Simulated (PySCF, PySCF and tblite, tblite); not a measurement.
# C₇H₉F₃O₂: telling isomers apart by computed NMR, part 4 of 4

PySCF and tblite. Atoms count from 0. Earlier steps stand in the parts before.

## 11. Shieldings, isomer B, conformer 2: WP04/6-31G*

What the job is given:

```
{"job": {"xc": "WP04", "basis": "6-31G*", "kind": "nmr", "pop": false}, "charge": 0, "multiplicity": 1}
C      3.092651    -0.967973     0.224428
O      1.735357    -0.573469     0.387656
C      1.243083     0.241588    -0.548934
O      1.881871     0.641689    -1.486866
C     -0.170567     0.656317    -0.273974
C     -0.397514     2.113149    -0.538995
C     -1.107442    -0.207952     0.132041
C     -0.961985    -1.682873     0.326490
C     -2.507522     0.300614     0.399519
F     -3.152639     0.668766    -0.725868
F     -2.532661     1.371632     1.211788
F     -3.287965    -0.618617     0.983392
H      3.188583    -1.652125    -0.621257
H      3.378173    -1.462068     1.149266
H      3.721036    -0.094359     0.041540
H      0.302276     2.439584    -1.305655
H     -0.206994     2.689357     0.366678
H     -1.410316     2.321165    -0.869315
H     -1.749233    -2.204135    -0.218013
H     -1.071360    -1.931816     1.381924
H      0.004247    -2.031531    -0.016315
```

Log:

```text
coarse grid: 18616 points
cycle   1  E = -736.3012696056  dE =  1.933e+00  |g| = 1.734e+00  |ddm| = 4.594e+00
cycle   2  E = -734.7889014372  dE =  1.512e+00  |g| = 3.267e+00  |ddm| = 3.431e+00
cycle   3  E = -736.7136467430  dE = -1.925e+00  |g| = 7.514e-01  |ddm| = 2.817e+00
cycle   4  E = -736.8299153423  dE = -1.163e-01  |g| = 2.274e-01  |ddm| = 7.904e-01
cycle   5  E = -736.8373854980  dE = -7.470e-03  |g| = 1.038e-01  |ddm| = 2.303e-01
cycle   6  E = -736.8396918662  dE = -2.306e-03  |g| = 2.012e-02  |ddm| = 1.070e-01
cycle   7  E = -736.8397697025  dE = -7.784e-05  |g| = 7.395e-03  |ddm| = 1.963e-02
cycle   8  E = -736.8397789358  dE = -9.233e-06  |g| = 2.769e-03  |ddm| = 6.423e-03
final grid: 184032 points
cycle   9  E = -736.7570722135  dE = -6.693e-05  |g| = 1.481e-02  |ddm| = 5.938e-02
cycle  10  E = -736.7569943279  dE =  7.789e-05  |g| = 2.421e-02  |ddm| = 3.082e-02
cycle  11  E = -736.7571166830  dE = -1.224e-04  |g| = 4.221e-03  |ddm| = 2.096e-02
cycle  12  E = -736.7571211332  dE = -4.450e-06  |g| = 7.224e-04  |ddm| = 4.145e-03
cycle  13  E = -736.7571212319  dE = -9.872e-08  |g| = 2.618e-04  |ddm| = 7.025e-04
cycle  14  E = -736.7571212424  dE = -1.051e-08  |g| = 1.285e-04  |ddm| = 2.687e-04
cycle  15  E = -736.7571212456  dE = -3.183e-09  |g| = 3.219e-05  |ddm| = 1.105e-04
cycle  16  E = -736.7571212458  dE = -1.960e-10  |g| = 1.070e-05  |ddm| = 3.090e-05
converged SCF energy = -736.7571212458

GIAO shielding tensors (ppm)
atom      isotropic    diamagn.    paramagn.     s11        s22        s33       span
  0 C      134.178     243.158    -108.980    107.373    119.135    176.026     68.652
  1 O      149.944     402.774    -252.830    -12.043    225.702    236.173    248.215
  2 C       27.825     256.264    -228.438    -60.790     61.803     82.463    143.253
  3 O      -59.884     401.525    -461.409   -306.887   -195.787    323.024    629.911
  4 C       53.127     256.346    -203.219    -33.500     53.782    139.100    172.600
  5 C      166.974     254.345     -87.371    155.881    163.510    181.530     25.649
  6 C       56.984     257.444    -200.460    -28.103     62.022    137.033    165.137
  7 C      166.730     255.798     -89.069    158.873    162.876    178.439     19.566
  8 C       58.790     248.843    -190.053     54.847     56.064     65.459     10.612
  9 F      270.124     475.946    -205.822    200.246    245.915    364.211    163.965
 10 F      266.866     478.024    -211.158    193.062    257.303    350.233    157.172
 11 F      277.138     472.893    -195.756    207.104    267.561    356.749    149.644
 12 H       28.934      28.580       0.354     25.339     27.039     34.425      9.086
 13 H       29.152      28.812       0.340     25.627     27.849     33.979      8.352
 14 H       28.526      28.008       0.518     24.849     27.060     33.669      8.820
 15 H       30.295      31.279      -0.985     25.291     30.657     34.937      9.646
 16 H       30.811      31.393      -0.582     27.689     28.966     35.778      8.089
 17 H       30.406      31.343      -0.938     25.485     32.064     33.667      8.182
 18 H       30.910      31.167      -0.258     26.587     30.587     35.555      8.968
 19 H       30.685      32.253      -1.568     27.009     29.533     35.513      8.504
 20 H       30.462      34.909      -4.447     25.085     31.163     35.139     10.054
```

Run time: 23 s. Hardware: 1 thread of AMD EPYC 9B45, shared host; peak memory 0.99 GiB.

This run: HOMO -8.80 eV, LUMO -3.39 eV; dipole 2.86 D.

## 12. Single-point energy, isomer B, conformer 2: B97-D/def2-SVP

Changed since step 11:

```diff
@@ -1,2 +1,2 @@
-{"job": {"xc": "WP04", "basis": "6-31G*", "kind": "nmr", "pop": false}, "charge": 0, "multiplicity": 1}
+{"job": {"xc": "B97-D", "basis": "def2-SVP", "kind": "sp"}, "charge": 0, "multiplicity": 1}
 C      3.092651    -0.967973     0.224428
```

Log:

```text
coarse grid: 18616 points
cycle   1  E = -720.6741855317  dE =  1.690e+00  |g| = 1.402e+00  |ddm| = 5.066e+00
cycle   2  E = -718.7821762275  dE =  1.892e+00  |g| = 3.245e+00  |ddm| = 4.264e+00
cycle   3  E = -720.8483312201  dE = -2.066e+00  |g| = 9.114e-01  |ddm| = 3.682e+00
cycle   4  E = -721.0320664968  dE = -1.837e-01  |g| = 2.156e-01  |ddm| = 1.071e+00
cycle   5  E = -721.0350945270  dE = -3.028e-03  |g| = 1.694e-01  |ddm| = 3.552e-01
cycle   6  E = -721.0412194057  dE = -6.125e-03  |g| = 2.960e-02  |ddm| = 1.906e-01
cycle   7  E = -721.0413596969  dE = -1.403e-04  |g| = 1.781e-02  |ddm| = 4.564e-02
cycle   8  E = -721.0414304509  dE = -7.075e-05  |g| = 4.755e-03  |ddm| = 2.005e-02
cycle   9  E = -721.0414359799  dE = -5.529e-06  |g| = 1.446e-03  |ddm| = 6.158e-03
final grid: 184032 points
cycle  10  E = -721.1488733757  dE = -4.074e-05  |g| = 2.797e-02  |ddm| = 9.878e-02
cycle  11  E = -721.1485738861  dE =  2.995e-04  |g| = 4.989e-02  |ddm| = 6.934e-02
cycle  12  E = -721.1489880356  dE = -4.141e-04  |g| = 8.558e-03  |ddm| = 4.840e-02
cycle  13  E = -721.1490037201  dE = -1.568e-05  |g| = 1.470e-03  |ddm| = 8.825e-03
cycle  14  E = -721.1490041485  dE = -4.284e-07  |g| = 3.167e-04  |ddm| = 1.544e-03
cycle  15  E = -721.1490041661  dE = -1.756e-08  |g| = 1.789e-04  |ddm| = 5.250e-04
cycle  16  E = -721.1490041734  dE = -7.338e-09  |g| = 4.987e-05  |ddm| = 2.013e-04
cycle  17  E = -721.1490041740  dE = -5.359e-10  |g| = 1.937e-05  |ddm| = 6.487e-05
converged SCF energy = -721.1490041740
```

It took 29 s on 1 thread of AMD EPYC 9B45, shared host; peak memory 0.63 GiB.

In short: HOMO -6.36 eV, LUMO -2.09 eV; dipole 2.75 D.

## 13. The ensemble, isomer B: properties at WP04/6-31G*

What the job is given:

```
{"job": {"study": "conf", "smiles": "COC(=O)/C(C)=C(\\C)C(F)(F)F", "search": {"seed": 2095, "n_embed": 90, "ff_keep": 18, "window": 2.5, "nmax": 4, "temps": [250, 298.15, 350], "t_ref": 298.15, "order": 0.0005}, "level": {"nmr": {"xc": "WP04", "basis": "6-31G*"}, "sp": {"xc": "B97-D", "basis": "def2-SVP"}, "change": "WP04/6-31G*; energies B97-D/def2-SVP"}, "kind": "conf"}, "charge": 0, "multiplicity": 1}
C      3.436353     0.251218    -0.336071
O      2.186777    -0.263477     0.099509
C      1.114876     0.485120    -0.181075
O      1.193415     1.539544    -0.761538
C     -0.134564    -0.162318     0.323590
C      0.095721    -1.193747     1.385147
C     -1.333986     0.157554    -0.186983
C     -1.627635     1.158355    -1.254483
C     -2.571417    -0.551383     0.326039
F     -2.810720    -0.311245     1.630215
F     -2.501462    -1.890286     0.197894
F     -3.684529    -0.183005    -0.319809
H      3.623984     1.226651     0.117455
H      3.443201     0.363612    -1.422183
H      4.186285    -0.469581    -0.021213
H      0.789513    -0.805698     2.127720
H      0.554023    -2.074994     0.937862
H     -0.817092    -1.494121     1.885964
H     -2.174987     0.684589    -2.069241
H     -0.714255     1.603364    -1.629619
H     -2.262421     1.946790    -0.849651
```

Log:

```text
conformer  sym    E(xTB)   E(DFT)   G(298.15 K)  weight  dipole/D
    1     C1      0.000    0.000    0.000   0.7349    2.530
    2     C1      0.864    0.801    0.604   0.2651    2.750

mean shielding (ppm) by class
class atoms           250 K   298.15 K      350 K
  0 C  0            133.865    133.881    133.894
  1 O  1            149.298    149.331    149.358
  2 C  2             29.229     29.158     29.098
  3 O  3            -55.582    -55.801    -55.984
  4 C  4             55.766     55.632      55.52
  5 C  5            166.587    166.606    166.623
  6 C  6             50.723     51.042     51.307
  7 C  7            168.706    168.605    168.522
  8 C  8             58.963     58.954     58.947
  9 F  9,10,11      269.694     269.78    269.851
 10 H  12,13,14      28.887     28.886     28.885
 11 H  15,16,17      30.614     30.608     30.604
 12 H  18,19,20      30.368     30.385     30.398
```

Wall time 1.7 min (1 thread of AMD EPYC 9B45, shared host). This counts the runs that the step sums up.

Against the first level, at 298 K (shifts, ppm; largest changes first):

| atoms | PBE0/pcSseg-1 | WP04/6-31G* | change |
| --- | --- | --- | --- |
| O3 | 439.2 | 370.3 | -69.0 |
| O1 | 199.1 | 165.1 | -34.0 |
| C2 | 175.5 | 156.9 | -18.6 |
| C6 | 148.1 | 135.0 | -13.0 |
| C4 | 141.1 | 130.5 | -10.7 |
| C8 | 133.7 | 127.1 | -6.6 |
| C0 | 54.1 | 52.2 | -1.9 |
| C5 | 20.6 | 19.5 | -1.1 |
| F9, F10, F11 | -76.0 | -75.6 | +0.5 |
| H18, H19, H20 | 2.63 | 2.28 | -0.34 |

Weights: from PBE0/pcSseg-1 energies 1: 80 %, 2: 20 %; from B97-D/def2-SVP energies 1: 73 %, 2: 27 % (with a dispersion term where the level has one and the same thermal terms, so they don't follow from the SCF energies alone). Times: 68 s and 1.7 min.

## 14. The test of assignment

What the job is given:

```
{"job": {"study": "set", "relation": "E/Z isomers", "members": [{"smiles": "[CH3:1][O:2][C:3](=[O:4])/[C:5]([CH3:6])=[C:7](/[CH3:8])[C:9]([F:10])([F:11])[F:12]"}, {"smiles": "[CH3:1][O:2][C:3](=[O:4])/[C:5]([CH3:6])=[C:7](\\[CH3:8])[C:9]([F:10])([F:11])[F:12]"}], "charge": 0, "search": {"seed": 2095, "n_embed": 90, "ff_keep": 18, "window": 2.5, "nmax": 4, "temps": [250, 298.15, 350], "t_ref": 298.15, "order": 0.0005}, "level": {"nmr": {"xc": "PBE0", "basis": "pcSseg-1"}}, "dp4": {"C": [1.5, 10], "H": [0.12, 10]}, "second_levels": [{"nmr": {"xc": "WP04", "basis": "6-31G*"}, "wide": true, "sp": {"xc": "B97-D", "basis": "def2-SVP"}, "change": "WP04/6-31G*; energies B97-D/def2-SVP"}], "kind": "set"}, "charge": 0, "multiplicity": 1}
C      3.044394    -0.700751     0.568406
O      1.757292    -0.418414     0.033397
C      1.087302     0.586305     0.593839
O      1.524120     1.305819     1.453030
C     -0.264631     0.758314    -0.032831
C     -0.587489     2.178865    -0.377688
C     -1.100049    -0.264633    -0.233927
C     -2.431511    -0.160961    -0.912065
C     -0.778326    -1.660361     0.242322
F     -0.096727    -1.701710     1.397361
F     -1.897440    -2.374267     0.463391
F     -0.069801    -2.370667    -0.653463
H      3.500166    -1.419522    -0.107087
H      3.638144     0.213562     0.626309
H      2.942890    -1.125505     1.568698
H     -0.348918     2.377876    -1.422247
H     -1.637526     2.399771    -0.210037
H      0.018565     2.834124     0.243799
H     -3.234077    -0.141840    -0.174439
H     -2.588595    -1.032629    -1.545073
H     -2.486705     0.733566    -1.522168
```

Log:

```text
isomer  G rel   conformers  SMILES
A     1.538      1   COC(=O)/C(C)=C(/C)C(F)(F)F
B     0.000      2   COC(=O)/C(C)=C(\C)C(F)(F)F

signals of isomer B at the second level: probabilities [1e-05, 0.99999]
```

The 2 candidates (E/Z isomers), with energies and dipoles from their ensembles above, at 298 K; shieldings at PBE0/pcSseg-1:

| isomer | SMILES | conformers | ΔE | ΔG | μ rms (D) |
| --- | --- | --- | --- | --- | --- |
| A | COC(=O)/C(C)=C(/C)C(F)(F)F | 1 | 1.81 | 1.54 | 2.29 |
| B | COC(=O)/C(C)=C(\C)C(F)(F)F | 2 | 0.00 | 0.00 | 2.78 |

Energies in kcal/mol.

The signals of isomer B, computed at a second level (WP04/6-31G*), stand in for a spectrum. The test takes 7 C values, 3 H values (hydrogens on carbon alone). Each candidate's shieldings are matched to them by assigned atoms (like hydrogens of one group may swap) by a straight-line fit, or by a shift alone where signals are few or close (slope 1; a small slope inflates the errors), and the errors are weighed by Student-t tails (C: width 1.5 ppm, H: width 0.12 ppm).

| candidate | C slope | C mean error | C largest | H slope | H mean error | H largest | P(C) | P(H) | P(all) |
| --- | --- | --- | --- | --- | --- | --- | --- | --- | --- |
| A | 1.11 | 2.8 | 5.8 | 1.00 | 0.17 | 0.25 | 0.0 | 2.1 | 0.0 |
| B | 1.11 | 1.8 | 4.2 | 1.00 | 0.05 | 0.08 | 100.0 | 97.9 | 100.0 |

Errors in ppm, probabilities in per cent.

## 15. Results

The summary covers parts 1 to 4.

```
                                     quantity                                                 value
                         conformers, isomer A  1; the first in weight is no. 1 (C1), 100 % at 298 K
            root-mean-square dipole, isomer A                                                2.29 D
averaged 13C shifts, isomer A (PBE0/pcSseg-1)      176.3, 144.2, 139.6, 133.2, 53.9, 18.5, 17.1 ppm
 averaged 1H shifts, isomer A (PBE0/pcSseg-1)                                  3.97, 2.16, 2.05 ppm
averaged 19F shifts, isomer A (PBE0/pcSseg-1)                                             -76.5 ppm
                         conformers, isomer B   2; the first in weight is no. 1 (C1), 80 % at 298 K
            root-mean-square dipole, isomer B                                                2.78 D
averaged 13C shifts, isomer B (PBE0/pcSseg-1)      175.5, 148.1, 141.1, 133.7, 54.1, 20.6, 17.6 ppm
 averaged 1H shifts, isomer B (PBE0/pcSseg-1)                                  4.00, 2.63, 2.29 ppm
averaged 19F shifts, isomer B (PBE0/pcSseg-1)                                             -76.0 ppm
                        lowest in free energy                                              isomer B
                   signals of B (WP04/6-31G*)                                     best fit B, 100 %
```

What this shows: The search found one conformer for isomer A in the window, so the averages are its own values. Conformer 1 leads for isomer B with 80 % at 298 K, and its share goes from 84 % at 250 K to 76 % at 350 K. Among conformers of isomer B over 5 %, C6 differs by 8.5 ppm, while the average moves by 0.7 ppm from 250 to 350 K. Going from PBE0/pcSseg-1 to WP04/6-31G* moves O3 of isomer B most, by 69.0 ppm; the energies behind both averages, dispersion terms included where typed, rank the same conformer first. The test names the right isomer, B, with 100 %. The stand-in spectrum is computed, so it shares geometries and errors with the candidates; a measured one would test harder.
